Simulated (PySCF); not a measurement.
# CH4AlClS (SMILES C[S][AlH][Cl]): CAM-B3LYP/6-31G(d) (spherical functions)

What is the vertical ionisation energy of CH4AlClS at CAM-B3LYP/6-31G* (spherical functions)? 

Program for the calculation: PySCF 2.14.0.

### 1 The structure to begin with

The species is CH4AlClS (8 atoms), meant as a singlet with charge 0. As SMILES, `C[S][AlH][Cl]`. The shape is that of a PBE0-D4/def2-TZVP optimisation. This is one conformer, not always the lowest.

Bond lengths: C1–S2 1.824 Å, S2–Al3 2.158 Å, Al3–Cl4 2.092 Å, C1–H5 1.091 Å, C1–H6 1.089 Å, C1–H7 1.089 Å, Al3–H8 1.574 Å. Angles: C1–S2–Al3 100.1°, S2–Al3–Cl4 118.0°, S2–C1–H5 112.0°, S2–C1–H6 108.6°, S2–C1–H7 108.7°, S2–Al3–H8 120.9°, Cl4–Al3–H8 121.0°, H5–C1–H6 109.0°, H5–C1–H7 109.0°, H6–C1–H7 109.4°.

### 2 The energy at CAM-B3LYP/6-31G(d) (spherical functions)

job.py

```python
from pyscf import gto, dft

mol = gto.M(
    atom='''
C   -1.003900   0.824800  -0.567300
S   -0.818100  -0.960900  -0.245100
Al   1.154600  -0.986000   0.629500
Cl   1.941400  -2.829900   1.225800
H   -0.123700   1.389800  -0.258700
H   -1.163400   0.971100  -1.634500
H   -1.870600   1.189500  -0.018200
H    1.975600   0.344400   0.812700
''',
    charge=0,
    basis='6-31g*',
    verbose=3,
    spin=0,
    max_memory=1860,
)

mf = dft.RKS(mol, xc='cam-b3lyp')
mf.conv_tol = 1e-10
mf.grids.level = 3
mf.kernel()
if not mf.converged:
    mf = mf.newton().run(mf.mo_coeff, mf.mo_occ)

e_final = mf.e_tot
print('Final energy', e_final)
```

Started as:

```bash
$ OMP_NUM_THREADS=1 python job.py
```

Log:

```text
converged SCF energy = -1141.37649187841
Final energy -1141.376491878409
```

Run time: 21 s. Hardware: 1 thread of Arm Neoverse V1, shared host; peak memory 0.37 GiB.

### 3 The doublet cation at the same level

run.py

```python
from pyscf import gto, dft

mol = gto.M(
    atom='''
C     -1.897096     1.558646    -1.072042
S     -1.545985    -1.815838    -0.463172
Al     2.181878    -1.863270     1.189583
Cl     3.668714    -5.347736     2.316426
H     -0.233759     2.626341    -0.488872
H     -2.198507     1.835113    -3.088757
H     -3.534922     2.247829    -0.034393
H      3.733343     0.650822     1.535780
''',
    verbose=3,
    unit='bohr',
    spin=1,
    basis='6-31g*',
    max_memory=1860,
    charge=1,
)

mf = dft.UKS(mol)
mf.xc = 'cam-b3lyp'
mf.grids.level = 3
mf.conv_tol = 1e-10
mf.kernel()
if not mf.converged:
    mf = mf.newton().run(mf.mo_coeff, mf.mo_occ)

e_final = mf.e_tot
print('E = %.10f Eh' % e_final)
```

Started as:

```bash
$ OMP_NUM_THREADS=1 python run.py
```

Log:

```text
converged SCF energy = -1141.02438521303  <S^2> = 0.75362567  2S+1 = 2.0036224
E = -1141.0243852130 Eh
```

It took 33 s on 1 thread of Arm Neoverse V1, shared host; peak memory 0.38 GiB.

### 4 Summary of results

Level: CAM-B3LYP/6-31G* (spherical functions).

| quantity | value |
| --- | --- |
| singlet CH4AlClS: total energy | -1141.37649 Eh |
| singlet CH4AlClS: dipole moment | 2.88 D |
| singlet CH4AlClS: HOMO energy | -8.63 eV |
| singlet CH4AlClS: LUMO energy | -0.15 eV |
| singlet CH4AlClS: HOMO–LUMO gap | 8.48 eV |
| doublet cation: total energy | -1141.02439 Eh |
| doublet cation: HOMO energy (highest over α and β) | -14.89 eV |
| doublet cation: LUMO energy (lowest over α and β) | -10.55 eV |
| doublet cation: ⟨S²⟩ | 0.754 |
| vertical ionisation energy (to the doublet cation) | 9.581 eV |

What this shows: Removing an electron at fixed nuclei costs 9.58 eV (221 kcal/mol). −ε(HOMO) before ionisation, 8.63 eV, is 0.95 eV below this ionisation energy. Mulliken charges (singlet CH4AlClS) run from -0.61 on C1 to +0.43 on Al3; they depend strongly on the basis.
